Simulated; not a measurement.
# MgBe3: a trial structure relaxed, part 3 of 4

Aim: relax MgBe3 from this start, BiF3 (D0_3) type (Fm-3m, No. 225), and see where it ends.

DFT PBE, scalar-relativistic, plane waves, PAW. Earlier steps stand in the parts before.

## Step 8: Random kick, then relaxation

Atoms are moved at random (σ = 0.15 Å a coordinate) and the cell is strained at random by about 1.5 %.

Input file input.yaml:

```yaml
crystal:
  lattice:
    - [-2.8181471825, -0.0391435447, -2.8367206031]
    - [-2.8217962194, -2.8009438985, -0.0354945078]
    - [-5.6368800983, 2.8297260658, 2.8764498811]
  atoms:
    - { symbol: Mg, position: [0.9654808267, 0.9422244246, 0.0014322886] }
    - { symbol: Mg, position: [0.4431965791, 0.5521137906, 0.4755117786] }
    - { symbol: Be, position: [0.2204119738, 0.3196401312, 0.2543287568] }
    - { symbol: Be, position: [0.7702208675, 0.7653203394, 0.7588343066] }
    - { symbol: Be, position: [0.6822862796, 0.603811323, 0.1041469337] }
    - { symbol: Be, position: [0.194371278, 0.1159104873, 0.6296278823] }
    - { symbol: Be, position: [0.8591287613, 0.8745903882, 0.3888069426] }
    - { symbol: Be, position: [0.364903434, 0.3263891156, 0.8873111108] }
basis:
  ecutwfc: 420
kpoints:
  mp_grid: { grid: [8, 8, 8] }
hamiltonian:
  xc: pbe
scf:
  occupations: { method: gaussian, width: 0.1 }
output:
  forces: true
  stress: true
  eigenvalues: true
relax:
  adjacent_minimum: "off"
  f_tol: 0.015
  max_steps: 120
  cell: { stress_tol: 0.15 }
```

The run is started by

```console
dft run input.yaml --threads 1 --pin off --max-ram 2560MiB --backend cpu --events-out ev --progress --plain --runs-dir out
```

Standard output:

```text
Warning: RAYON_NUM_THREADS=1 ignored (pool sized by the plan → 1); use --threads N
Engine: dft, x86_64-unknown-linux-gnu
Pseudopotentials: kind: paw
Pseudopotential: Mg, paw, valence charge 10, recommended cutoff 420 eV (normal), Mg.paw
Pseudopotential: Be, paw, valence charge 2, recommended cutoff 420 eV (normal), Be.paw
Functional definition: PBE
  parameter kappa = 0.804
  parameter beta = 0.06672455060314922
  exchange = pbe_x(kappa = kappa, mu = beta*pi^2/3)
  correlation = pbe_c(beta = beta)
Crystal: 8 atoms, lattice volume = 89.535 Å³
Basis set: ecut = 420 eV, 1759 PW (Γ), exchange–correlation on 54×54×96 points (8 copies of the dense FFT grid, shifted against one another)
Bands: 24, of which v1, the nominal top of the filled ones, is band 16 counted from 1 (15 counted from 0)
Symmetry: 1 space group operations
Space group: P1 (ITA 1), of the structure as read, at distance tolerance 4.5e-5 Å
k-points: 260 of 512 (time reversal used)
Non-local potential: Mg, projectors of the file, l = 0: 3, l = 1: 2, l = 2: 1
Non-local potential: Be, projectors of the file, l = 0: 2, l = 1: 2, l = 2: 1
PAW form: soft (Blöchl's): semilocal exchange-correlation on the pseudo side does not see the compensation charge
PAW one-centre angular grid: Mg, 110 points (default); XC on 64 Gauss nodes
PAW one-centre angular grid: Be, 110 points (default); XC on 64 Gauss nodes
Initial density: superposition of atomic densities (neutral atoms: chi_scale 0, normalization atom), corrected by the library's trained network
Initial wavefunctions: pseudopotential atomic-orbital guess
Functional: x = pbe(κ = 0.804, μ = 0.2195149727645171), c = pbe(β = 0.06672455060314922)
SCF iter   1: F=—  HF=-4399.759916 eV  |F-HF|=—  |Δ(HF+E_count)|=         —  Δρ=3.08e-3  dr2=1.84e-2  ethr=1.77e-3  ⟨swp⟩=6.0  Hψ=30367  notcnv=0  defer=2
preconditioner: auto → Kerker (q_TF=auto, 2.298 Å⁻¹)  [metal: Δε(μ)=0.002 eV  Ē_g=7.397 eV  σ=0.100 eV  W_gap=0.01  n_scr=22 (ndim 8)  ℏωp=15.7 eV  f_vac=0.000  D(μ)=2.11/eV (n_scr^D=16)]
SCF iter   2: F=—  HF=-4399.756017 eV  |F-HF|=—  |Δ(HF+E_count)|=   3.90e-3  Δρ=1.86e-3  dr2=6.82e-3  ethr=5.74e-5  ⟨swp⟩=1.0  Hψ=8320  notcnv=0  defer=2
SCF iter   3: F=—  HF=-4399.754037 eV  |F-HF|=—  |Δ(HF+E_count)|=   1.98e-3  Δρ=2.77e-4  dr2=9.12e-5  ethr=2.13e-5  ⟨swp⟩=2.0  Hψ=7705  notcnv=0  defer=2
SCF iter   4: F=—  HF=-4399.753995 eV  |F-HF|=—  |Δ(HF+E_count)|=   4.26e-5  Δρ=1.01e-4  dr2=1.08e-5  ethr=2.85e-7  ⟨swp⟩=2.5  Hψ=8824  notcnv=0  defer=2
SCF iter   5: F=—  HF=-4399.753987 eV  |F-HF|=—  |Δ(HF+E_count)|=   7.31e-6  Δρ=2.61e-5  dr2=7.74e-7  ethr=3.37e-8  ⟨swp⟩=2.0  Hψ=9609  notcnv=0  defer=2
SCF iter   6: F=-4399.753987 eV  HF=-4399.753987 eV  |F-HF|=7.56e-9  |Δ(HF+E_count)|=   3.62e-7  Δρ=4.64e-6  dr2=2.10e-8  ethr=3.13e-10  ⟨swp⟩=8.1  Hψ=28623  notcnv=0
SCF 1 converged in 6 iterations: F = -4399.753987 eV  dr2 = 2.10e-8
relax step   1: F+E_penalty+E_count = -4399.75398703 eV  Δ(F+E_penalty+E_count) = +0.000e0 eV  max|allowed force component| = 2.990e0 eV/Å  Δτ_max = 0.0000 Å  P = +3.674 GPa  Ω = 89.535 Å³  (6 SCF iters, dr2 threshold 1.00e-7 eV, accepted)
Crystal: 8 atoms, lattice volume = 85.763 Å³
Basis set: ecut = 420 eV, 1689 PW (Γ), exchange–correlation on 54×54×96 points (8 copies of the dense FFT grid, shifted against one another)
Initial density: handed on by an earlier stage of this run
Initial wavefunctions: those handed on with the density
iter 1 solved again at ethr=5.57e-4 eV; its pass at ethr=3.10e-3 eV (dr2=1.78e-1 eV) is discarded
SCF iter   1: F=—  HF=-4400.802556 eV  |F-HF|=—  |Δ(HF+E_count)|=         —  Δρ=9.62e-3  dr2=1.79e-1  ethr=5.57e-4  ⟨swp⟩=1.1  Hψ=39405  notcnv=0
preconditioner: auto → Kerker (q_TF=auto, 2.315 Å⁻¹)  [metal: Δε(μ)=0.008 eV  Ē_g=7.642 eV  σ=0.100 eV  W_gap=0.05  n_scr=22 (ndim 8)  ℏωp=16.0 eV  f_vac=0.000  D(μ)=1.74/eV (n_scr^D=10)]
SCF iter   2: F=—  HF=-4400.771076 eV  |F-HF|=—  |Δ(HF+E_count)|=   3.15e-2  Δρ=5.90e-3  dr2=6.84e-2  ethr=5.57e-4  ⟨swp⟩=1.0  Hψ=6240  notcnv=0
SCF iter   3: F=—  HF=-4400.751861 eV  |F-HF|=—  |Δ(HF+E_count)|=   1.92e-2  Δρ=4.56e-4  dr2=2.58e-4  ethr=2.14e-4  ⟨swp⟩=2.1  Hψ=8716  notcnv=0  defer=1
SCF iter   4: F=—  HF=-4400.751720 eV  |F-HF|=—  |Δ(HF+E_count)|=   1.41e-4  Δρ=1.34e-4  dr2=1.20e-5  ethr=8.05e-7  ⟨swp⟩=2.0  Hψ=9110  notcnv=0  defer=1
SCF iter   5: F=—  HF=-4400.751715 eV  |F-HF|=—  |Δ(HF+E_count)|=   5.22e-6  Δρ=3.58e-5  dr2=1.50e-6  ethr=2.50e-9  ⟨swp⟩=6.4  Hψ=31082  notcnv=0
SCF iter   6: F=-4400.751714 eV  HF=-4400.751714 eV  |F-HF|=3.10e-8  |Δ(HF+E_count)|=   5.00e-7  Δρ=7.14e-6  dr2=5.79e-8  ethr=2.50e-9  ⟨swp⟩=5.0  Hψ=23968  notcnv=0
SCF 2 converged in 6 iterations: F = -4400.751714 eV  dr2 = 5.79e-8
relax step   2: F+E_penalty+E_count = -4400.75171425 eV  Δ(F+E_penalty+E_count) = -9.977e-1 eV  max|allowed force component| = 1.178e0 eV/Å  Δτ_max = 0.1906 Å  P = +4.287 GPa  Ω = 85.763 Å³  energy of the carried Pulay correction = +5.824e-4 eV  (6 SCF iters, dr2 threshold 8.00e-7 eV, accepted)
Crystal: 8 atoms, lattice volume = 87.433 Å³
Basis set: ecut = 420 eV, 1711 PW (Γ), exchange–correlation on 54×54×96 points (8 copies of the dense FFT grid, shifted against one another)
iter 1 solved again at ethr=6.22e-4 eV; its pass at ethr=3.10e-3 eV (dr2=1.99e-1 eV) is discarded
SCF iter   1: F=—  HF=-4401.314259 eV  |F-HF|=—  |Δ(HF+E_count)|=         —  Δρ=1.03e-2  dr2=2.00e-1  ethr=6.22e-4  ⟨swp⟩=1.1  Hψ=39414  notcnv=0
preconditioner: auto → Kerker (q_TF=auto, 2.307 Å⁻¹)  [metal: Δε(μ)=0.005 eV  Ē_g=7.587 eV  σ=0.100 eV  W_gap=0.03  n_scr=24 (ndim 8)  ℏωp=15.9 eV  f_vac=0.000  D(μ)=1.88/eV (n_scr^D=10)]
SCF iter   2: F=—  HF=-4401.273444 eV  |F-HF|=—  |Δ(HF+E_count)|=   4.08e-2  Δρ=6.52e-3  dr2=8.11e-2  ethr=6.22e-4  ⟨swp⟩=1.0  Hψ=6240  notcnv=0
SCF iter   3: F=—  HF=-4401.245055 eV  |F-HF|=—  |Δ(HF+E_count)|=   2.84e-2  Δρ=5.01e-4  dr2=3.09e-4  ethr=2.53e-4  ⟨swp⟩=2.0  Hψ=10106  notcnv=0  defer=1
SCF iter   4: F=—  HF=-4401.244954 eV  |F-HF|=—  |Δ(HF+E_count)|=   1.01e-4  Δρ=1.05e-4  dr2=1.05e-5  ethr=9.66e-7  ⟨swp⟩=2.2  Hψ=8176  notcnv=0  defer=1
SCF iter   5: F=-4401.244952 eV  HF=-4401.244953 eV  |F-HF|=2.89e-7  |Δ(HF+E_count)|=   9.28e-7  Δρ=2.54e-5  dr2=4.96e-7  ethr=2.50e-9  ⟨swp⟩=6.5  Hψ=30661  notcnv=0
SCF 3 converged in 5 iterations: F = -4401.244952 eV  dr2 = 4.96e-7
relax step   3: F+E_penalty+E_count = -4401.24495239 eV  Δ(F+E_penalty+E_count) = -4.932e-1 eV  max|allowed force component| = 4.332e-1 eV/Å  Δτ_max = 0.1450 Å  P = +3.274 GPa  Ω = 87.433 Å³  energy of the carried Pulay correction = +3.215e-4 eV  (5 SCF iters, dr2 threshold 8.00e-7 eV, accepted)
[... from here on, the SCF cycles and remarks between the steps are left out ...]
relax step   4: F+E_penalty+E_count = -4401.66107932 eV  Δ(F+E_penalty+E_count) = -4.161e-1 eV  max|allowed force component| = 7.025e-1 eV/Å  Δτ_max = 0.1492 Å  P = +3.145 GPa  Ω = 89.561 Å³  energy of the carried Pulay correction = -3.932e-6 eV  (5 SCF iters, dr2 threshold 8.00e-7 eV, accepted)
relax step   5: F+E_penalty+E_count = -4401.93308315 eV  Δ(F+E_penalty+E_count) = -2.720e-1 eV  max|allowed force component| = 1.312e0 eV/Å  Δτ_max = 0.1387 Å  P = +4.513 GPa  Ω = 90.974 Å³  energy of the carried Pulay correction = -2.157e-4 eV  (6 SCF iters, dr2 threshold 8.00e-7 eV, accepted)
relax step   6: F+E_penalty+E_count = -4401.95629554 eV  Δ(F+E_penalty+E_count) = -2.321e-2 eV  max|allowed force component| = 1.472e0 eV/Å  Δτ_max = 0.1895 Å  P = +2.972 GPa  Ω = 95.633 Å³  energy of the carried Pulay correction = -8.912e-4 eV  (6 SCF iters, dr2 threshold 8.00e-7 eV, accepted)
relax step   7: F+E_penalty+E_count = -4402.42324164 eV  Δ(F+E_penalty+E_count) = -4.669e-1 eV  max|allowed force component| = 1.393e0 eV/Å  Δτ_max = 0.1261 Å  P = +5.504 GPa  Ω = 93.276 Å³  energy of the carried Pulay correction = -5.537e-4 eV  (6 SCF iters, dr2 threshold 8.00e-7 eV, accepted)
relax step   8: F+E_penalty+E_count = -4402.93736976 eV  Δ(F+E_penalty+E_count) = -5.141e-1 eV  max|allowed force component| = 1.147e-1 eV/Å  Δτ_max = 0.1242 Å  P = -0.091 GPa  Ω = 98.133 Å³  energy of the carried Pulay correction = -1.240e-3 eV  (6 SCF iters, dr2 threshold 8.00e-7 eV, accepted)
relax step   9: F+E_penalty+E_count = -4402.94293373 eV  Δ(F+E_penalty+E_count) = -5.564e-3 eV  max|allowed force component| = 7.200e-3 eV/Å  Δτ_max = 0.0174 Å  P = +0.016 GPa  Ω = 98.209 Å³  energy of the carried Pulay correction = -1.250e-3 eV  (5 SCF iters, dr2 threshold 8.00e-7 eV, accepted)
relax step  10: F+E_penalty+E_count = -4402.94328485 eV  Δ(F+E_penalty+E_count) = -3.511e-4 eV  max|allowed force component| = 1.267e-3 eV/Å  Δτ_max = 0.0028 Å  P = -0.015 GPa  Ω = 98.270 Å³  energy of the carried Pulay correction = -1.259e-3 eV  (4 SCF iters, dr2 threshold 8.51e-8 eV, accepted)
relax step  11: F+E_penalty+E_count = -4402.98858732 eV  Δ(F+E_penalty+E_count) = -4.530e-2 eV  max|allowed force component| = 2.185e-3 eV/Å  Δτ_max = 0.0000 Å  P = +0.467 GPa  Ω = 98.270 Å³  stress off target by 1.29e0 GPa  SCF on the basis re-selected at this cell (its energy is not comparable with the rows above)  (6 SCF iters)
relax step  12: F+E_penalty+E_count = -4402.99184124 eV  Δ(F+E_penalty+E_count) = -3.254e-3 eV  max|allowed force component| = 2.265e-3 eV/Å  Δτ_max = 0.0051 Å  P = +0.110 GPa  Ω = 98.978 Å³  energy of the carried Pulay correction = -9.006e-5 eV  (4 SCF iters, dr2 threshold 8.00e-7 eV, accepted)
relax step  13: F+E_penalty+E_count = -4402.99198799 eV  Δ(F+E_penalty+E_count) = -1.467e-4 eV  max|allowed force component| = 1.393e-3 eV/Å  Δτ_max = 0.0011 Å  P = +0.012 GPa  Ω = 99.177 Å³  energy of the carried Pulay correction = -1.161e-4 eV  (3 SCF iters, dr2 threshold 2.34e-7 eV, accepted)
Basis set: ecut = 420 eV, 1899 PW (Γ), exchange–correlation on 72×72×90 points (8 copies of the dense FFT grid, shifted against one another)
iter 1 solved again at ethr=1.42e-7 eV; its pass at ethr=3.10e-3 eV (dr2=4.55e-5 eV) is discarded
SCF iter   1: F=—  HF=-4402.992115 eV  |F-HF|=—  |Δ(HF+E_count)|=         —  Δρ=2.40e-5  dr2=1.64e-7  ethr=1.42e-7  ⟨swp⟩=3.0  Hψ=43897  notcnv=0
preconditioner: auto → Kerker (q_TF=auto, 2.260 Å⁻¹)  [metal: Δε(μ)=0.004 eV  Ē_g=7.340 eV  σ=0.100 eV  W_gap=0.02  n_scr=24 (ndim 8)  ℏωp=14.9 eV  f_vac=0.000  D(μ)=1.48/eV (n_scr^D=6)]
SCF iter   2: F=—  HF=-4402.992107 eV  |F-HF|=—  |Δ(HF+E_count)|=   8.07e-6  Δρ=1.28e-5  dr2=7.78e-8  ethr=5.13e-10  ⟨swp⟩=2.3  Hψ=9404  notcnv=0
SCF iter   3: F=—  HF=-4402.992108 eV  |F-HF|=—  |Δ(HF+E_count)|=   5.51e-7  Δρ=2.20e-6  dr2=3.25e-9  ethr=2.43e-10  ⟨swp⟩=2.0  Hψ=7650  notcnv=0
SCF iter   4: F=-4402.992108 eV  HF=-4402.992108 eV  |F-HF|=4.49e-9  |Δ(HF+E_count)|=   7.13e-9  Δρ=1.10e-6  dr2=2.58e-10  ethr=2.25e-12  ⟨swp⟩=4.7  Hψ=22256  notcnv=0
SCF 14 converged in 4 iterations: F = -4402.992108 eV  dr2 = 2.58e-10
relax step  14: F+E_penalty+E_count = -4402.99210759 eV  Δ(F+E_penalty+E_count) = -1.196e-4 eV  max|allowed force component| = 1.398e-3 eV/Å  Δτ_max = 0.0000 Å  P = +0.011 GPa  Ω = 99.177 Å³  stress off target by 4.62e-2 GPa  SCF on the basis re-selected at this cell (its energy is not comparable with the rows above)  (4 SCF iters)
basis re-selected at this cell: Δ(F+E_penalty+E_count) = -1.196e-4 eV, ΔP = -0.001 GPa vs the last step (what re-selecting the basis moved, of the pressure what is left beyond the Pulay correction that the steps carried, after the strain that the cell walked since its last selection, with what the two solves' SCF thresholds leave and, on support functions, any second-order correction that the steps lacked; it is no measure of the basis error at this ecutwfc). The dense FFT grid was sized anew with the basis: this SCF ran on 36×36×45 points, the steps before it on 32×32×45, so part of this shift can come from that change (see relax.cell in the input reference). This SCF's stress stands 4.62e-2 GPa from its target on what of the cell is left free (relax.cell.stress_tol is 1.50e-1 GPa) and its largest allowed force component is 1.40e-3 eV/Å (relax.f_tol is 1.50e-2 eV/Å): within both
SCF converged after 4 iterations
Free energy (F): -4402.992108 eV
Harris-Foulkes:  -4402.992108 eV  (|F-HF|=4.49e-9)
Internal energy: -4402.984693 eV  (E = F + TS)
E sigma→0 (E₀):  -4402.988400 eV
Entropy (-TS):   -0.007415 eV (-0.927 meV/atom)
Fermi energy:    5.856625 eV
--- Per-component energies (eV) ---
  E_band       = -684.602240
  E_kinetic    = 270.878835
  E_local      = -3451.358443  (includes V_loc(G=0)·N_el)
  E_nonlocal   = 219.284820
  E_hartree    = 1268.326136
  E_xc         = -173.457287
  E_vxc        = -195.409473  (∫ρ·V_xc dr)
  E_paw        = -942.406333  (= ΣΔE_a)
  E_vpaw       = -64.650110  (= ΣTr[D̂ρ^β])
  E_aug_tail   = -0.000011  (compensation charges beyond the density's cutoff)
  E_ewald      = -1594.252409
  E_smearing   = -0.007415  (= −TS)
  E_closure    = -0.000000  (closes the sum)
  Σ components = -4402.992108   (vs F -4402.992108, Δ=0.00e0)
--- Forces (eV/Å), atoms counted from 1 ---
  atom   1  Mg    -0.00007330     0.00006360     0.00005725
  atom   2  Mg     0.00009593    -0.00007737    -0.00003487
  atom   3  Be    -0.00029164     0.00008289     0.00013318
  atom   4  Be     0.00025637    -0.00006466    -0.00015436
  atom   5  Be    -0.00139843    -0.00068012    -0.00106325
  atom   6  Be    -0.00112894    -0.00057989    -0.00097475
  atom   7  Be     0.00120560     0.00049295     0.00096101
  atom   8  Be     0.00133427     0.00076243     0.00107565
  max |Σ_I F_I| component: 1.71e-7 eV/Å
--- Stress (GPa, compression-positive) ---
        0.017525      -0.022997      -0.031257
       -0.022998       0.004930      -0.026796
       -0.031257      -0.026795       0.011960
  P = ⅓ Tr σ = 0.0115 GPa (0.115 kbar)
--- Band table (eV; the first three rows and the last of 260) ---
  k-point 0: bands = ["-69.9565", "-69.9562", "-36.7210", "-36.7194", "-36.7182", "-36.7162", "-36.6908", "-36.6903", "-2.8890", "0.0408", "0.3194", "3.2916", "4.2643", "4.9323", "5.7815", "6.0364", "7.7241", "7.7338", "7.8408", "7.8481", "9.1210", "10.0952", "10.9056", "11.7630"]
  k-point 1: bands = ["-69.9565", "-69.9562", "-36.7209", "-36.7194", "-36.7182", "-36.7164", "-36.6908", "-36.6903", "-2.8395", "-0.5316", "0.9689", "3.3097", "4.3198", "4.7027", "5.8555", "6.3640", "6.8289", "6.9653", "8.6258", "8.7119", "8.9048", "10.0995", "10.9621", "11.4157"]
  k-point 2: bands = ["-69.9564", "-69.9563", "-36.7203", "-36.7192", "-36.7183", "-36.7169", "-36.6907", "-36.6904", "-2.6912", "-1.1409", "1.8068", "3.3675", "4.3277", "4.4859", "5.7435", "6.1605", "6.2521", "6.9993", "8.4414", "9.2678", "9.7275", "10.0951", "11.1278", "11.3770"]
  k-point 259: bands = ["-69.9564", "-69.9563", "-36.7188", "-36.7188", "-36.7186", "-36.7186", "-36.6906", "-36.6906", "-1.3065", "-1.3064", "1.0140", "1.0141", "3.7062", "3.7063", "4.9117", "4.9118", "8.9755", "8.9757", "9.1162", "9.1162", "12.1080", "12.1082", "12.3814", "12.3815"]
--- Relaxed structure (12 steps of the walk, 12 accepted, 2 SCFs on fresh bases) ---
  F+E_penalty+E_count = -4402.99210759 eV   max|allowed force component| = 1.398e-3 eV/Å   (the final SCF, on the basis selected at the relaxed cell)
  cell:  # Å, volume = 99.1767 Å³
    - [-3.368548366586753, -0.7590910479027252, -3.3317573468376986]
    - [-3.3664679366662096, -3.3354648353378558, -0.7515803713502839]
    - [-5.188595380490211, 2.56135366328739, 2.5612372554657163]
  atoms:
    - { symbol: Mg, position: [0.9999985763990578, 1.000001328173573, -9.059065869343463e-6] }
    - { symbol: Mg, position: [0.500005920632953, 0.4999954662633431, 0.5000101955914344] }
    - { symbol: Be, position: [0.24999871396923895, 0.2499951903865749, 0.24999677711651222] }
    - { symbol: Be, position: [0.7499981715355177, 0.7500051769527704, 0.7500029387242044] }
    - { symbol: Be, position: [0.7176214252781302, 0.7176300580027468, 0.09452081369864537] }
    - { symbol: Be, position: [0.21762739016600777, 0.21763749675471974, 0.5945194358583115] }
    - { symbol: Be, position: [0.7823758912596586, 0.7823629728209532, 0.4054796882158619] }
    - { symbol: Be, position: [0.28237391075943646, 0.28237231054531775, 0.9054792098608992] }
```

Wall time 3.6 min (1 thread of AMD EPYC 9B45 (Zen 5), shared host); peak memory 0.83 GiB.

Step by step:

| step | energy from step 1 (eV/cell) | largest force component (eV/Å) | pressure (GPa) | volume (Å³) |
| --- | --- | --- | --- | --- |
| 1 | 0.0000 | 2.9899 | 3.67 | 89.54 |
| 2 | -0.9977 | 1.1781 | 4.29 | 85.76 |
| 3 | -1.4910 | 0.4332 | 3.27 | 87.43 |
| 4 | -1.9071 | 0.7025 | 3.15 | 89.56 |
| 5 | -2.1791 | 1.3122 | 4.51 | 90.97 |
| 6 | -2.2023 | 1.4716 | 2.97 | 95.63 |
| 7 | -2.6693 | 1.3930 | 5.50 | 93.28 |
| 8 | -3.1834 | 0.1147 | -0.09 | 98.13 |
| 9 | -3.1889 | 0.0072 | 0.02 | 98.21 |
| 10 | -3.1893 | 0.0013 | -0.01 | 98.27 |
| 11 | -3.2346 | 0.0022 | 0.47 | 98.27 |
| 12 | -3.2379 | 0.0023 | 0.11 | 98.98 |
| 13 | -3.2380 | 0.0014 | 0.01 | 99.18 |
| 14 | -3.2381 | 0.0014 | 0.01 | 99.18 |

Step 1 is the start. Steps 11, 14 each repeat the geometry before them on a plane-wave basis chosen anew, so the energy can jump there without any move.

|  | before | after | change |
| --- | --- | --- | --- |
| a (Å) | 3.999 | 4.798 | +20.0 % |
| b (Å) | 3.976 | 4.798 | +20.7 % |
| c (Å) | 6.932 | 6.328 | -8.7 % |
| α (°) | 73.39 | 76.67 | +4.5 % |
| β (°) | 74.06 | 76.67 | +3.5 % |
| γ (°) | 59.11 | 44.66 | -24.4 % |
| volume (Å³/atom) | 11.19 | 12.40 | +10.8 % |
| shortest distance (Å) | 2.043 | 2.125 | +4.0 % |
| space group (0.01 Å) | P1 | C2/m | changed |

Against the unmoved cell on the same mesh the energy changed by -253.1 meV/atom and the volume by +12.6 %; the space group found is R-3m at a tolerance of 0.1 Å. It fell into a lower structure: the start was a saddle or a shallow minimum. That structure is relaxed properly next.

## Step 9: Probe: one point at the start (the lower structure)

Input file input.yaml:

```yaml
crystal:
  lattice:
    - [3.1639370604, -1.8231167986, 0.0]
    - [3.1639370604, 1.8231167986, 0.0]
    - [-2.057777882, 0.0, 4.2984045556]
  atoms:
    - { symbol: Mg, position: [0.0, 0.0, 0.0] }
    - { symbol: Be, position: [0.5, 0.5, 0.5] }
    - { symbol: Be, position: [0.1878516738, 0.1878516738, 0.5647424606] }
    - { symbol: Be, position: [0.8121483262, 0.8121483262, 0.4352575394] }
basis:
  ecutwfc: 420
kpoints:
  mp_grid: { grid: [6, 6, 4] }
hamiltonian:
  xc: pbe
scf:
  occupations: { method: gaussian, width: 0.1 }
  lower_state_search: "off"
output:
  forces: true
  stress: true
  eigenvalues: true
```

The run is started by

```console
dft run input.yaml --threads 1 --pin off --max-ram 2560MiB --backend cpu --events-out ev --progress --plain --runs-dir out
```

Standard output, shortened:

```text
[...]
SCF converged after 6 iterations
Free energy (F): -2201.479458 eV
[...]
E sigma→0 (E₀):  -2201.476857 eV
Entropy (-TS):   -0.005201 eV (-1.300 meV/atom)
Fermi energy:    5.761012 eV
[...]
--- Forces (eV/Å), atoms counted from 1 ---
  atom   1  Mg     0.00000000     0.00000000     0.00000000
  atom   2  Be     0.00000000     0.00000000     0.00000000
  atom   3  Be     0.01692342     0.00000000     0.02303417
  atom   4  Be    -0.01692342     0.00000000    -0.02303417
[...]
--- Stress (GPa, compression-positive) ---
        1.027747       0.000000      -0.815822
        0.000000       1.078493       0.000000
       -0.815822       0.000000      -1.851222
  P = ⅓ Tr σ = 0.0850 GPa (0.850 kbar)
--- Band table (eV; the first three rows and the last of 47) ---
  k-point 0: bands = ["-69.9484", "-36.7082", "-36.7067", "-36.6860", "-2.8893", "3.2908", "5.7811", "7.7259", "7.7354", "7.8394", "7.8470", "13.6137"]
[...]
```

Run time: 0.57 s. Hardware: 1 thread of AMD EPYC 9B45 (Zen 5), shared host; peak memory 0.37 GiB.

The probe gives pressure 0.1 GPa, largest force 0.03 eV/Å, gap on this mesh none (metal). By this gap the next run takes a mesh of 16×16×12.

(Part 3 of 4 ends here.)
